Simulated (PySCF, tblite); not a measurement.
# C3H8GeS2: geometry, infrared bands and NMR shifts

Wanted: the infrared bands and NMR shifts of C3H8GeS2 (`CC(=S)[CH2][GeH2][SH]`), by calculation.

Computed with tblite 0.8.0 and PySCF 2.14.0, with density-fitted response routines of our own, on a single molecule in the gas phase. Atoms are numbered from 0 throughout.

### Step 1. The starting structure

14 atoms, charge 0, multiplicity 1; geometry from: force field or distance geometry start.

Bonds of the start (Å): C0–C1 1.51, C1–S2 1.45, C1–C3 1.50, C3–Ge4 1.94, Ge4–S5 2.23, C0–H6 1.12, C0–H7 1.11, C0–H8 1.11, C3–H9 1.10, C3–H10 1.12, Ge4–H11 1.55, Ge4–H12 1.55, S5–H13 1.41.

### Step 2. Relaxing the molecule with GFN2-xTB

What the job is given:

```
{"job": {"kind": "relax", "xc": "GFN2-xTB", "basis": "xTB"}, "charge": 0, "multiplicity": 1}
C      1.906600     0.421900     0.221600
C      0.689600    -0.243500     0.814700
S      0.431300    -0.083900     2.232700
C     -0.198000    -1.119000    -0.025900
Ge    -1.858500    -0.203500    -0.455600
S     -1.398100     1.657300    -1.587500
H      1.828600     1.528200     0.356500
H      2.832100     0.058600     0.712500
H      1.973400     0.217300    -0.865200
H      0.302900    -1.398500    -0.964000
H     -0.435800    -2.075100     0.513500
H     -2.620800     0.152900     0.841300
H     -2.744000    -1.125900    -1.329400
H     -0.709900     2.212900    -0.487500
```

Run with:

```bash
OMP_NUM_THREADS=1 python probes_run.py task.json out
```

One launch serves the whole session: the jobs run in the order shown.

The program printed:

```text
step      E/eV     max force
  0    -513.75117   12.352
  1    -514.35101    5.749
  2    -514.71378    3.045
  3    -514.83063    1.534
  4    -514.85781    0.282
  5    -514.86666    0.265
  6    -514.87699    0.178
  7    -514.87856    0.142
  8    -514.88231    0.129
  9    -514.88441    0.134
 10    -514.88701    0.164
 11    -514.88840    0.122
 12    -514.88934    0.082
 13    -514.89021    0.090
 14    -514.89139    0.137
 15    -514.89267    0.174
 16    -514.89379    0.142
 17    -514.89458    0.068
 18    -514.89516    0.076
 19    -514.89574    0.079
 20    -514.89642    0.083
 21    -514.89706    0.065
 22    -514.89754    0.049
 23    -514.89789    0.045
 24    -514.89824    0.060
 25    -514.89863    0.065
 26    -514.89907    0.071
 27    -514.89955    0.069
 28    -514.90002    0.050
 29    -514.90046    0.061
 30    -514.90085    0.066
 31    -514.90124    0.059
 32    -514.90173    0.066
 33    -514.90238    0.075
 34    -514.90321    0.083
 35    -514.90418    0.084
 36    -514.90523    0.095
 37    -514.90637    0.083
 38    -514.90768    0.088
 39    -514.90913    0.101
 40    -514.91057    0.118
 41    -514.91228    0.156
 42    -514.91312    0.170
 43    -514.91475    0.254
 44    -514.91813    0.119
 45    -514.92012    0.083
 46    -514.92164    0.093
 47    -514.92264    0.080
 48    -514.92423    0.104
 49    -514.92671    0.125
 50    -514.92878    0.142
 51    -514.93137    0.089
 52    -514.93235    0.066
 53    -514.93346    0.075
 54    -514.93426    0.085
 55    -514.93604    0.105
 56    -514.93758    0.101
 57    -514.93919    0.110
 58    -514.94052    0.117
 59    -514.94076    0.200
 60    -514.94247    0.098
 61    -514.94338    0.094
 62    -514.94515    0.060
 63    -514.94559    0.060
 64    -514.94624    0.069
 65    -514.94675    0.067
 66    -514.94758    0.063
 67    -514.94836    0.059
 68    -514.94895    0.049
 69    -514.94926    0.042
 70    -514.94946    0.037
 71    -514.94968    0.037
 72    -514.94993    0.042
 73    -514.95020    0.036
 74    -514.95037    0.021
 75    -514.95043    0.019
 76    -514.95048    0.016
 77    -514.95053    0.020
 78    -514.95061    0.022
 79    -514.95070    0.021
 80    -514.95078    0.019
 81    -514.95082    0.019
 82    -514.95086    0.018
 83    -514.95090    0.018
 84    -514.95095    0.015
 85    -514.95100    0.015
 86    -514.95106    0.016
 87    -514.95110    0.017
 88    -514.95115    0.018
 89    -514.95121    0.020
 90    -514.95128    0.026
 91    -514.95139    0.025
 92    -514.95152    0.030
 93    -514.95166    0.030
 94    -514.95177    0.022
 95    -514.95183    0.021
 96    -514.95188    0.020
 97    -514.95192    0.015
 98    -514.95195    0.013
 99    -514.95197    0.011
100    -514.95199    0.010
```

Hardware: 1 thread of Arm Neoverse N1, shared host.

Step by step: (not every step is listed)

```tsv
step	energy from step 0 (eV)	largest force (eV/Å)
0	0.0000	12.3519
1	-0.5998	5.7492
2	-0.9626	3.0454
3	-1.0795	1.5338
4	-1.1066	0.2817
5	-1.1155	0.2651
6	-1.1258	0.1783
7	-1.1274	0.1419
8	-1.1311	0.1286
16	-1.1426	0.1422
24	-1.1471	0.0597
32	-1.1506	0.0662
40	-1.1594	0.1183
48	-1.1731	0.1038
56	-1.1864	0.1007
64	-1.1951	0.0689
72	-1.1988	0.0421
80	-1.1996	0.0187
88	-1.2000	0.0184
95	-1.2007	0.0214
96	-1.2007	0.0197
97	-1.2007	0.0151
98	-1.2008	0.0131
99	-1.2008	0.0108
100	-1.2008	0.0098
```

Distances of close pairs at the start and the end, largest changes first:

```tsv
bond	before (Å)	after (Å)	change (Å)
C1–S2	1.450	1.632	+0.182
S5–H13	1.411	1.328	-0.084
C3–Ge4	1.944	2.021	+0.077
Ge4–H11	1.546	1.506	-0.040
Ge4–H12	1.549	1.510	-0.038
C3–H10	1.123	1.089	-0.035
C1–C3	1.504	1.470	-0.033
C0–H6	1.117	1.087	-0.030
```

The final coordinates are the input of the step that follows.

### Step 3. Vibrational analysis with GFN2-xTB

What the job is given:

```
{"job": {"kind": "ir", "xc": "GFN2-xTB", "basis": "xTB"}, "charge": 0, "multiplicity": 1}
C      1.852481     0.424651     0.175445
C      0.698223    -0.217297     0.859257
S      0.262349     0.194272     2.377335
C     -0.096748    -1.177562     0.079787
Ge    -1.783536    -0.235509    -0.514525
S     -1.309542     1.624287    -1.599162
H      2.288960     1.203130     0.796261
H      2.613995    -0.324249    -0.046665
H      1.528173     0.851504    -0.777030
H      0.441929    -1.552291    -0.790858
H     -0.430653    -2.011202     0.695101
H     -2.618457     0.085088     0.697664
H     -2.550285    -1.119887    -1.469088
H     -0.897568     2.254591    -0.505690
```

The program printed:

```text
mode    cm-1     km/mol
  1      32.9      4.51
  2      65.4      7.09
  3      93.0      0.85
  4     140.5      9.07
  5     145.6      2.41
  6     217.3     30.88
  7     346.3      6.71
  8     354.9      7.42
  9     387.5     28.48
 10     396.3     19.92
 11     429.8     31.41
 12     535.7      6.29
 13     595.9     17.42
 14     623.0    249.25
 15     731.5     83.27
 16     769.2     11.57
 17     780.0    201.36
 18     784.7     72.68
 19     974.8     15.29
 20     985.6     19.36
 21    1036.8     35.15
 22    1111.9    111.14
 23    1229.7     91.23
 24    1281.6    103.73
 25    1380.7     31.07
 26    1420.1      4.61
 27    1450.3      4.36
 28    1461.9      0.44
 29    1899.6    198.68
 30    1981.4    415.60
 31    2418.2    109.71
 32    2962.1      1.88
 33    2966.3     13.44
 34    2987.5      7.76
 35    2993.1      6.56
 36    3048.8      9.40
```

Hardware: 1 thread of Arm Neoverse N1, shared host.

Which atoms move in the most intense modes:

```tsv
cm⁻¹	km/mol	atoms
623	249.2	H11 59 %, H12 22 %
780	201.4	H12 22 %, H11 20 %, H10 17 %, C3 17 %
1112	111.1	H9 39 %, H10 36 %, C3 17 %
1230	91.2	C1 60 %, H10 11 %
1282	103.7	C1 61 %, H9 13 %
1900	198.7	H12 62 %, H11 37 %
1981	415.6	H11 62 %, H12 36 %
2418	109.7	H13 97 %
```

### Step 4. NMR shieldings: PBE0/pcSseg-1

Settings changed since step 3:

```diff
@@ -1,2 +1,2 @@
-{"job": {"kind": "ir", "xc": "GFN2-xTB", "basis": "xTB"}, "charge": 0, "multiplicity": 1}
+{"job": {"kind": "nmr", "xc": "PBE0", "basis": "pcSseg-1"}, "charge": 0, "multiplicity": 1}
 C      1.852481     0.424651     0.175445
```

Method: GIAO PBE0/pcSseg-1 NMR shielding, non-relativistic, gas phase.

The program printed:

```text
coarse grid: 55368 points
cycle   1  E = -2991.4791482046  dE = -1.099e-01  |g| = 9.466e-01  |ddm| = 3.571e+00
cycle   2  E = -2991.3996201885  dE =  7.953e-02  |g| = 1.092e+00  |ddm| = 1.535e+00
cycle   3  E = -2991.5595936504  dE = -1.600e-01  |g| = 2.390e-01  |ddm| = 1.149e+00
cycle   4  E = -2991.5732094659  dE = -1.362e-02  |g| = 9.663e-02  |ddm| = 3.683e-01
cycle   5  E = -2991.5755208128  dE = -2.311e-03  |g| = 1.245e-02  |ddm| = 1.172e-01
cycle   6  E = -2991.5755634086  dE = -4.260e-05  |g| = 2.858e-03  |ddm| = 1.819e-02
cycle   7  E = -2991.5755652455  dE = -1.837e-06  |g| = 8.531e-04  |ddm| = 3.437e-03
final grid: 113136 points
cycle   8  E = -2991.5755149244  dE =  1.235e-07  |g| = 1.198e-03  |ddm| = 3.212e-03
cycle   9  E = -2991.5755141471  dE =  7.772e-07  |g| = 2.042e-03  |ddm| = 3.674e-03
cycle  10  E = -2991.5755152969  dE = -1.150e-06  |g| = 3.465e-04  |ddm| = 2.581e-03
cycle  11  E = -2991.5755153281  dE = -3.119e-08  |g| = 2.937e-05  |ddm| = 3.579e-04
cycle  12  E = -2991.5755153283  dE = -2.265e-10  |g| = 5.261e-06  |ddm| = 3.800e-05
converged SCF energy = -2991.5755153283

GIAO shielding tensors (ppm)
atom      isotropic    diamagn.    paramagn.     s11        s22        s33       span
  0 C      139.116     248.670    -109.553    116.404    120.557    180.387     63.982
  1 C      -83.952     260.345    -344.297   -255.983   -145.906    150.033    406.015
  2 S     -382.013    1058.178   -1440.191  -1387.676   -338.432    580.068   1967.744
  3 C      134.490     252.838    -118.347     97.657    141.090    164.724     67.067
  4 Ge    1373.391    2756.376   -1382.984   1222.277   1411.931   1485.967    263.690
  5 S      787.806    1057.217    -269.412    700.495    775.229    887.693    187.198
  6 H       28.655      29.975      -1.321     25.271     28.023     32.669      7.398
  7 H       28.653      28.798      -0.145     25.438     27.085     33.436      7.998
  8 H       28.563      30.625      -2.062     25.356     29.557     30.778      5.422
  9 H       28.283      32.185      -3.902     24.706     27.971     32.172      7.465
 10 H       28.241      31.237      -2.996     24.653     26.097     33.974      9.321
 11 H       26.656      29.040      -2.384     20.052     21.815     38.102     18.050
 12 H       26.706      28.481      -1.774     20.255     21.317     38.546     18.291
 13 H       31.476      30.627       0.850     22.837     28.798     42.794     19.956
```

Wall time 64 s (1 thread of Arm Neoverse N1, shared host); peak memory 0.96 GiB.

Shifts follow as δ = σ(reference) − σ, with reference shieldings (ppm) from runs at the same level and on the same kind of geometry: 1H TMS 31.72, 13C TMS 186.9, 33S CS2 504, 73Ge GeMe4 1331. The references are single molecules in the gas phase. Atoms listed in one row are averaged.

```tsv
atoms	environment	σ (ppm)	δ (ppm)
C1	thiocarbonyl carbon	-84.0	270.9
C3	sp3 CH2 bonded to Ge	134.5	52.4
C0	methyl carbon	139.1	47.8
H11, H12	hydrogen on a germanium bonded to C, S	26.68	5.04
H9, H10	hydrogen on an sp3 CH2 bonded to Ge	28.26	3.45
H6, H7, H8	hydrogen on a methyl carbon	28.62	3.09
H13	hydrogen on a sulfur bonded to Ge	31.48	0.24
S2	thione sulfur	-382	886
S5	sulfur bonded to Ge, H	788	-284
Ge4	germanium bonded to C, S, 2 H	1373	-42
```

The run also stored atomic charges by several schemes (e):

```tsv
atoms	Mulliken	IAO	Hirshfeld	ESP fit
C0	-0.14	-0.43	-0.12	-0.18
C1	-0.40	-0.01	0.05	0.12
S2	-0.08	-0.14	-0.15	-0.25
C3	-0.34	-0.51	-0.15	-0.27
Ge4	0.28	0.60	0.34	0.28
S5	-0.29	-0.30	-0.13	-0.33
```

Mayer bond orders: C0–C1 1.01, C1–S2 1.84, C1–C3 1.01, C3–Ge4 0.86, Ge4–S5 1.08.

The fields below are evaluated on a grid from the run's orbitals.

Frontier orbitals at PBE0/pcSseg-1, with the share of their density that lies nearest to each atom:

```tsv
orbital	energy (eV)	lies on
HOMO	-6.36	S2 83 %
LUMO	-2.03	C1 40 %; S2 35 %
```

ELF in a plane through or near 4 of the atoms.

Ten even steps from ' ' (0.00) to '@' (1.00):
```
                                                        
                                                        
                                                        
                          ..--==::                      
                        ..**@@@@%%::                    
                        ::%%@@@@@@++                    
                      ..--%%@@@@%%--                    
            ....    ::==##----==##==::::--==--..        
          ..==**====**++%%%%==##%%::....==****--        
            --****++%%##**##**##--==**++::**++--        
          ..++##::--==##--....::..++****..--::..        
          ==%%@@##==**==..    ::==::....::..            
          ==%%%%**==++==    ..==**##%%**--..            
            ::::..  ..    ::**%%++::**%%%%++..          
                          ==%%@@##--##@@%%##--          
                          ::++######%%%%%%**::          
                            ..::--++**##**==            
                                  ..::--::              
                                                        
                                                        
```
The map spans 11.1 Å across and 9.9 Å up, centred on the molecule. Atoms in the plane (x, y in Å): C0 (-1.9, -0.3), C3 (0.2, 1.1), Ge4 (1.9, 0.0), H10 (0.5, 2.1).

log10 of the density (e/Å³) in the same plane.

Ten even steps from '0' (-4.0) to '9' (1.8):
```
0000000000000000000000000000
0000000000000000000000000000
0000000000000111100000000000
0000000000112333321000000000
0000000001223444432110000000
0000000122344566543322110000
0000012233445677654333221000
0000123444566787655544432100
0001234556667777667665432210
0001245667776666689865542210
0001345679765555689965432200
0001345677665445667655432100
0001235566554445666654321100
0000123444443456776654321000
0000012233333456776654321000
0000000111123455666554320000
0000000000012344555443210000
0000000000001223333332100000
0000000000000112222221000000
0000000000000000000000000000
```
The map spans 11.1 Å across and 9.9 Å up, centred on the molecule. Atoms in the plane (x, y in Å): C0 (-1.9, -0.3), C3 (0.2, 1.1), Ge4 (1.9, 0.0), H10 (0.5, 2.1).

On the surface of density 0.002 e/bohr³ the electrostatic potential runs from -1.09 V near S2 to 1.31 V near H13.

### Step 5. Results

```
                                                              quantity                       value
                             strongest single infrared mode (GFN2-xTB)       1981 cm⁻¹, 416 km/mol
                                          zero-point energy (GFN2-xTB)               58.6 kcal/mol
                                13C shifts against TMS (PBE0/pcSseg-1)       270.9, 52.4, 47.8 ppm
1H shifts against TMS (PBE0/pcSseg-1, means over atoms taken as alike)  5.04, 3.45, 3.09, 0.24 ppm
                                33S shifts against CS2 (PBE0/pcSseg-1)               886, -284 ppm
                             73Ge shifts against GeMe4 (PBE0/pcSseg-1)                     -42 ppm
                                 surface potential, least and greatest          -1.09 V and 1.31 V
```

What this shows: The optimisation took 100 steps and gained 1.201 eV; among the close pairs (by a distance rule), C1–S2 changed most, from 1.450 to 1.632 Å. All 36 modes are real, so the xTB geometry is a minimum. The strongest single mode, at 1981 cm⁻¹, moves mainly H11 and H12. Unscaled tight-binding wavenumbers are off by several per cent, some by more. Its intensities can rank the bands wrongly. The most deshielded carbon is C1 (thiocarbonyl carbon), at 270.9 ppm: the small n→π* gap of C=S deshields it strongly. At PBE0/pcSseg-1: The widest tensor belongs to S2: span 1968 ppm, with a paramagnetic part of -1440 ppm. At PBE0/pcSseg-1, counted by nearest atom on the grid, the HOMO lies on S2 83 %, the LUMO on C1 40 %; S2 35 %. Spin-orbit coupling is left out, which matters for shieldings and couplings at and beside the heavy atoms.
